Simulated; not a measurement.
# RhSb (zincblende): from the first guess to the electronic structure

Task: find the zero-pressure cell of RhSb (zincblende) and describe its electrons. This structure was made by substitution into a known type, so it needn't be the compound's stable form.

Computed with an electronic-structure code (DFT PBE, scalar-relativistic, plane waves, PAW, unless a step's input says otherwise).

2 further runs of the same task are left out: 1 that didn't finish, 1 set aside as unsound or not needed. Runs told in other sessions of the task aren't counted.

### 1 The starting structure

Symmetry: F-43m, No. 216, cubic system. The conventional cell has a = 5.379 Å, b = 5.379 Å, c = 5.379 Å, α = 90.00°, β = 90.00°, γ = 90.00°. Rh (site symmetry -43m) is surrounded by 4 Sb at 2.33 Å. Sb (site symmetry -43m) has 4 Rh at 2.33 Å in its first shell of neighbours.

Coordinates:

```
Rh Sb
1.0
     0.00000    2.68944    2.68944
     2.68944    0.00000    2.68944
     2.68944    2.68944    0.00000
Rh Sb
1 1
Direct
  0.00000 0.00000 0.00000
  0.25000 0.25000 0.25000
```

### 2 The first run

input.yaml

```yaml
crystal:
  lattice:
    - [0.0, 2.6894420792, 2.6894420792]
    - [2.6894420792, 0.0, 2.6894420792]
    - [2.6894420792, 2.6894420792, 0.0]
  atoms:
    - { symbol: Rh, position: [0.0, 0.0, 0.0] }
    - { symbol: Sb, position: [0.25, 0.25, 0.25] }
basis:
  ecutwfc: 420
  ecutrho_ratio: 4
kpoints:
  mp_grid: { grid: [12, 12, 12] }
hamiltonian:
  xc: pbe
scf:
  occupations: { method: gaussian, width: 0.05 }
output:
  forces: true
  stress: true
  eigenvalues: true
```

Started as:

```sh
dft run input.yaml --threads 2 --pin off --max-ram 2662MiB --backend cpu --events-out ev --progress --plain --runs-dir out
```

Standard output (excerpt; [...] marks lines left out):

```text
Warning: RAYON_NUM_THREADS=2 ignored (pool sized by the plan → 2); use --threads N
[...]
Pseudopotentials: kind: paw
Pseudopotential: Rh, paw, valence charge 17, recommended cutoff 420 eV (normal), Rh.paw
Pseudopotential: Sb, paw, valence charge 15, recommended cutoff 420 eV (normal), Sb.paw
Functional definition: PBE
[...]
Crystal: 2 atoms, lattice volume = 38.906 Å³
Basis set: ecut = 420 eV, 749 PW (Γ), exchange–correlation on 54×54×54 points (8 copies of the dense FFT grid, shifted against one another)
Bands: 20, of which v1, the nominal top of the filled ones, is band 16 counted from 1 (15 counted from 0)
Symmetry: 24 space group operations
Space group: F-43m (ITA 216), of the structure as read, at distance tolerance 3.4e-5 Å
k-points: 72 of 1728 (time reversal used)
[...]
SCF iter   1: F=—  HF=-12885.905135 eV  |F-HF|=—  |Δ(HF+E_count)|=         —  Δρ=4.93e-3  dr2=3.90e-3  ethr=1.77e-3  ⟨swp⟩=6.1  Hψ=7207  notcnv=0
[...]
SCF iter   7: F=-12885.905049 eV  HF=-12885.905049 eV  |F-HF|=4.38e-9  |Δ(HF+E_count)|=   4.54e-8  Δρ=3.82e-6  dr2=5.27e-9  ethr=3.13e-10  ⟨swp⟩=4.5  Hψ=4602  notcnv=0
[...]
SCF converged after 7 iterations
Free energy (F): -12885.905049 eV
[...]
E sigma→0 (E₀):  -12885.904643 eV
Entropy (-TS):   -0.000811 eV (-0.406 meV/atom)
Fermi energy:    15.877699 eV
[...]
--- Forces (eV/Å), atoms counted from 1 ---
  atom   1  Rh    -0.00000000     0.00000000     0.00000000
  atom   2  Sb    -0.00000000     0.00000000     0.00000000
[...]
--- Stress (GPa, compression-positive) ---
       48.799452      -0.000000       0.000000
        0.000000      48.799452      -0.000000
        0.000000      -0.000000      48.799452
  P = ⅓ Tr σ = 48.7995 GPa (487.995 kbar)
--- Band table (eV; the first three rows and the last of 72) ---
  k-point 0: bands = ["-62.7592", "-30.8114", "-30.8114", "-30.8114", "-13.3274", "-13.3274", "-13.3274", "-13.2979", "-13.2979", "3.5747", "10.9377", "10.9377", "10.9377", "13.0807", "13.0807", "21.6841", "22.1221", "22.1221", "22.1221", "23.8313"]
[...]
```

Run time: 2.6 s. Hardware: 2 threads of Arm Neoverse V2, shared host; peak memory 0.35 GiB.

In short: volume 19.453 Å³/atom, pressure 48.80 GPa, a metal on this mesh.

### 3 Stepping to 21.787 Å³/atom

Changes to input.yaml since step 2:

```diff
@@ -2,5 +2,5 @@
   lattice:
-    - [0.0, 2.6894420792, 2.6894420792]
-    - [2.6894420792, 0.0, 2.6894420792]
-    - [2.6894420792, 2.6894420792, 0.0]
+    - [0.0, 2.7929824267, 2.7929824267]
+    - [2.7929824267, 0.0, 2.7929824267]
+    - [2.7929824267, 2.7929824267, 0.0]
   atoms:
```

Started as:

```sh
dft run input.yaml --threads 2 --pin off --max-ram 2662MiB --backend cpu --events-out ev --progress --plain --runs-dir out
```

Standard output (excerpt; [...] marks lines left out):

```text
Warning: RAYON_NUM_THREADS=2 ignored (pool sized by the plan → 2); use --threads N
[...]
Pseudopotentials: kind: paw
Pseudopotential: Rh, paw, valence charge 17, recommended cutoff 420 eV (normal), Rh.paw
Pseudopotential: Sb, paw, valence charge 15, recommended cutoff 420 eV (normal), Sb.paw
Functional definition: PBE
[...]
Crystal: 2 atoms, lattice volume = 43.575 Å³
Basis set: ecut = 420 eV, 869 PW (Γ), exchange–correlation on 54×54×54 points (8 copies of the dense FFT grid, shifted against one another)
Bands: 20, of which v1, the nominal top of the filled ones, is band 16 counted from 1 (15 counted from 0)
Symmetry: 24 space group operations
Space group: F-43m (ITA 216), of the structure as read, at distance tolerance 3.5e-5 Å
k-points: 72 of 1728 (time reversal used)
[...]
SCF iter   1: F=—  HF=-12886.902363 eV  |F-HF|=—  |Δ(HF+E_count)|=         —  Δρ=2.75e-3  dr2=1.37e-3  ethr=1.77e-3  ⟨swp⟩=6.2  Hψ=7227  notcnv=0
[...]
SCF iter   7: F=-12886.902850 eV  HF=-12886.902850 eV  |F-HF|=3.71e-10  |Δ(HF+E_count)|=   8.35e-8  Δρ=2.79e-6  dr2=3.06e-9  ethr=3.13e-10  ⟨swp⟩=6.4  Hψ=5652  notcnv=0
[...]
SCF converged after 7 iterations
Free energy (F): -12886.902850 eV
[...]
E sigma→0 (E₀):  -12886.901939 eV
Entropy (-TS):   -0.001822 eV (-0.911 meV/atom)
Fermi energy:    13.617496 eV
[...]
--- Forces (eV/Å), atoms counted from 1 ---
  atom   1  Rh    -0.00000000     0.00000000     0.00000000
  atom   2  Sb    -0.00000000     0.00000000    -0.00000000
[...]
--- Stress (GPa, compression-positive) ---
       22.146087      -0.000000       0.000000
       -0.000000      22.146087      -0.000000
       -0.000000      -0.000000      22.146087
  P = ⅓ Tr σ = 22.1461 GPa (221.461 kbar)
--- Band table (eV; the first three rows and the last of 72) ---
  k-point 0: bands = ["-64.7446", "-32.7464", "-32.7464", "-32.7464", "-15.4093", "-15.4093", "-15.4093", "-15.3807", "-15.3807", "2.0653", "9.2711", "9.2711", "9.2711", "11.2290", "11.2290", "18.8731", "19.1001", "19.1001", "19.1001", "21.0768"]
[...]
```

It took 2.4 s on 2 threads of Arm Neoverse V2, shared host; peak memory 0.36 GiB.

Read off: volume 21.787 Å³/atom, pressure 22.15 GPa, no gap.

### 4 Stepping to 24.402 Å³/atom

Changes to input.yaml since step 3:

```diff
@@ -2,5 +2,5 @@
   lattice:
-    - [0.0, 2.7929824267, 2.7929824267]
-    - [2.7929824267, 0.0, 2.7929824267]
-    - [2.7929824267, 2.7929824267, 0.0]
+    - [0.0, 2.9005089554, 2.9005089554]
+    - [2.9005089554, 0.0, 2.9005089554]
+    - [2.9005089554, 2.9005089554, 0.0]
   atoms:
```

Started as:

```sh
dft run input.yaml --threads 2 --pin off --max-ram 2662MiB --backend cpu --events-out ev --progress --plain --runs-dir out
```

Standard output (excerpt; [...] marks lines left out):

```text
Warning: RAYON_NUM_THREADS=2 ignored (pool sized by the plan → 2); use --threads N
[...]
Pseudopotentials: kind: paw
Pseudopotential: Rh, paw, valence charge 17, recommended cutoff 420 eV (normal), Rh.paw
Pseudopotential: Sb, paw, valence charge 15, recommended cutoff 420 eV (normal), Sb.paw
Functional definition: PBE
[...]
Crystal: 2 atoms, lattice volume = 48.804 Å³
Basis set: ecut = 420 eV, 941 PW (Γ), exchange–correlation on 60×60×60 points (8 copies of the dense FFT grid, shifted against one another)
Bands: 20, of which v1, the nominal top of the filled ones, is band 16 counted from 1 (15 counted from 0)
Symmetry: 24 space group operations
Space group: F-43m (ITA 216), of the structure as read, at distance tolerance 3.7e-5 Å
k-points: 72 of 1728 (time reversal used)
[...]
SCF iter   1: F=—  HF=-12887.323387 eV  |F-HF|=—  |Δ(HF+E_count)|=         —  Δρ=1.44e-3  dr2=7.59e-4  ethr=1.77e-3  ⟨swp⟩=6.2  Hψ=7191  notcnv=0
[...]
SCF iter   6: F=-12887.324371 eV  HF=-12887.324371 eV  |F-HF|=6.90e-9  |Δ(HF+E_count)|=   4.38e-9  Δρ=4.01e-6  dr2=7.76e-9  ethr=3.13e-10  ⟨swp⟩=5.8  Hψ=5420  notcnv=0
[...]
SCF converged after 6 iterations
Free energy (F): -12887.324371 eV
[...]
E sigma→0 (E₀):  -12887.323193 eV
Entropy (-TS):   -0.002357 eV (-1.178 meV/atom)
Fermi energy:    11.602708 eV
[...]
--- Forces (eV/Å), atoms counted from 1 ---
  atom   1  Rh    -0.00000000     0.00000000    -0.00000000
  atom   2  Sb    -0.00000000     0.00000000    -0.00000000
[...]
--- Stress (GPa, compression-positive) ---
        5.354109       0.000000       0.000000
        0.000000       5.354109      -0.000000
        0.000000      -0.000000       5.354109
  P = ⅓ Tr σ = 5.3541 GPa (53.541 kbar)
--- Band table (eV; the first three rows and the last of 72) ---
  k-point 0: bands = ["-66.5212", "-34.4871", "-34.4871", "-34.4871", "-17.3077", "-17.3077", "-17.3077", "-17.2845", "-17.2845", "0.7145", "7.7871", "7.7871", "7.7871", "9.5725", "9.5725", "16.2837", "16.3561", "16.3561", "16.3561", "18.6606"]
[...]
```

Wall time 2.5 s (2 threads of Arm Neoverse V2, shared host); peak memory 0.38 GiB.

In short: volume 24.402 Å³/atom, pressure 5.35 GPa, a metal on this mesh.

### 5 Stepping to 25.729 Å³/atom

Changes to input.yaml since step 4:

```diff
@@ -2,5 +2,5 @@
   lattice:
-    - [0.0, 2.9005089554, 2.9005089554]
-    - [2.9005089554, 0.0, 2.9005089554]
-    - [2.9005089554, 2.9005089554, 0.0]
+    - [0.0, 2.9521858295, 2.9521858295]
+    - [2.9521858295, 0.0, 2.9521858295]
+    - [2.9521858295, 2.9521858295, 0.0]
   atoms:
```

Started as:

```sh
dft run input.yaml --threads 2 --pin off --max-ram 2662MiB --backend cpu --events-out ev --progress --plain --runs-dir out
```

Standard output (excerpt; [...] marks lines left out):

```text
Warning: RAYON_NUM_THREADS=2 ignored (pool sized by the plan → 2); use --threads N
[...]
Pseudopotentials: kind: paw
Pseudopotential: Rh, paw, valence charge 17, recommended cutoff 420 eV (normal), Rh.paw
Pseudopotential: Sb, paw, valence charge 15, recommended cutoff 420 eV (normal), Sb.paw
Functional definition: PBE
[...]
Crystal: 2 atoms, lattice volume = 51.459 Å³
Basis set: ecut = 420 eV, 965 PW (Γ), exchange–correlation on 60×60×60 points (8 copies of the dense FFT grid, shifted against one another)
Bands: 20, of which v1, the nominal top of the filled ones, is band 16 counted from 1 (15 counted from 0)
Symmetry: 24 space group operations
Space group: F-43m (ITA 216), of the structure as read, at distance tolerance 3.7e-5 Å
k-points: 72 of 1728 (time reversal used)
[...]
SCF iter   1: F=—  HF=-12887.365261 eV  |F-HF|=—  |Δ(HF+E_count)|=         —  Δρ=1.21e-3  dr2=7.53e-4  ethr=1.77e-3  ⟨swp⟩=6.2  Hψ=7134  notcnv=0
[...]
SCF iter   6: F=-12887.366369 eV  HF=-12887.366369 eV  |F-HF|=1.67e-10  |Δ(HF+E_count)|=   5.78e-9  Δρ=2.46e-6  dr2=2.53e-9  ethr=3.13e-10  ⟨swp⟩=6.2  Hψ=5519  notcnv=0
[...]
SCF converged after 6 iterations
Free energy (F): -12887.366369 eV
[...]
E sigma→0 (E₀):  -12887.365100 eV
Entropy (-TS):   -0.002539 eV (-1.269 meV/atom)
Fermi energy:    10.736792 eV
[...]
--- Forces (eV/Å), atoms counted from 1 ---
  atom   1  Rh    -0.00000000    -0.00000000     0.00000000
  atom   2  Sb    -0.00000000     0.00000000     0.00000000
[...]
--- Stress (GPa, compression-positive) ---
       -0.011062      -0.000000       0.000000
       -0.000000      -0.011062      -0.000000
        0.000000      -0.000000      -0.011062
  P = ⅓ Tr σ = -0.0111 GPa (-0.111 kbar)
--- Band table (eV; the first three rows and the last of 72) ---
  k-point 0: bands = ["-67.2860", "-35.2390", "-35.2390", "-35.2390", "-18.1345", "-18.1345", "-18.1345", "-18.1142", "-18.1142", "0.1311", "7.1500", "7.1500", "7.1500", "8.8582", "8.8582", "15.1471", "15.1718", "15.1718", "15.1718", "17.6298"]
[...]
```

Run time: 2.5 s. Hardware: 2 threads of Arm Neoverse V2, shared host; peak memory 0.38 GiB.

In short: volume 25.729 Å³/atom, pressure -0.01 GPa, a metal on this mesh.

### 6 Pressure against volume so far

```
step  level      mesh  relaxed  volume (Å³/atom)  pressure (GPa)
   2    PBE  12×12×12  nothing            19.453           48.80
   3    PBE  12×12×12  nothing            21.787           22.15
   4    PBE  12×12×12  nothing            24.402            5.35
   5    PBE  12×12×12  nothing            25.729           -0.01
```

The cell before and after:

| cell as typed | before | after | change |
| --- | --- | --- | --- |
| a (Å) | 3.803 | 4.175 | +9.8 % |
| b (Å) | 3.803 | 4.175 | +9.8 % |
| c (Å) | 3.803 | 4.175 | +9.8 % |
| volume (Å³/atom) | 19.453 | 25.729 | +32.3 % |
| shortest distance (Å) | 2.329 | 2.557 | +9.8 % |
| space group | F-43m | F-43m | same |

(Part 1 of 2 ends here.)
